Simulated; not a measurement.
# MgO: the cost of one run

Program: an electronic-structure code. Level of theory: DFT LDA, scalar-relativistic, plane waves, PAW. These are calculated values, not measurements.

29 further runs of the same task are left out: 29 set aside as unsound or not needed.

## 1. The starting structure

Symmetry: P-6m2, No. 187, hexagonal system. The conventional cell has a = 3.082 Å, b = 3.082 Å, c = 28.000 Å, α = 90.00°, β = 90.00°, γ = 120.00°. Mg (site symmetry -6m2) is surrounded by 3 O at 1.78 Å. O (site symmetry -6m2) is surrounded by 3 Mg at 1.78 Å.

Coordinates:

```
CELL_PARAMETERS angstrom
3.08200 0.00000 0.00000
-1.54100 2.66909 0.00000
0.00000 0.00000 28.00000
ATOMIC_POSITIONS crystal
Mg 0.33333 0.66667 0.50000
O 0.66667 0.33333 0.50000
```

This is the geometry of the first run shown, built on a cell relaxed beforehand with the same method.

## 2. The scan

Atoms count from 1 in the order of the input.

The lattice constant and the buckling of a sheet are varied, nothing relaxed.

The axes are (1) lattice constant a of the sheet (both vectors scaled alike): 8 values from 3.082 to 3.374 Å; (2) buckling: height of Mg1 above O2: 8 values from 0.000 to 1.000 Å.

Nothing else is relaxed. Points are written as (first, second).

## 3. Point (3.082 Å, 0.000 Å)

The sheet is isolated along c: the input cuts the Coulomb interaction between periodic copies.

Input file input.yaml:

```yaml
crystal:
  lattice:
    - [3.082, 0.0, 0.0]
    - [-1.541, 2.6690902944, 0.0]
    - [0.0, 0.0, 28.0]
  atoms:
    - { symbol: Mg, position: [0.3333333333, 0.6666666667, 0.5] }
    - { symbol: O, position: [0.6666666667, 0.3333333333, 0.5] }
  periodic: [true, true, false]
basis:
  ecutwfc: 420
kpoints:
  mp_grid: { grid: [9, 9, 1] }
hamiltonian:
  xc: lda
  pseudopotentials: { kind: paw, paw: { folder: soft_1 } }
scf:
  occupations: { method: gaussian, width: 0.02 }
output:
  forces: true
  stress: true
  eigenvalues: true
```

On the command line:

```
dft run input.yaml --threads 1 --pin off --max-ram 3072MiB --backend cpu --events-out ev --progress --plain --runs-dir out
```

What time and memory should one allow on 1 thread of Intel Xeon Platinum 8488C (Sapphire Rapids), shared host?

About 2.8 s, with a peak of 0.41 GiB.
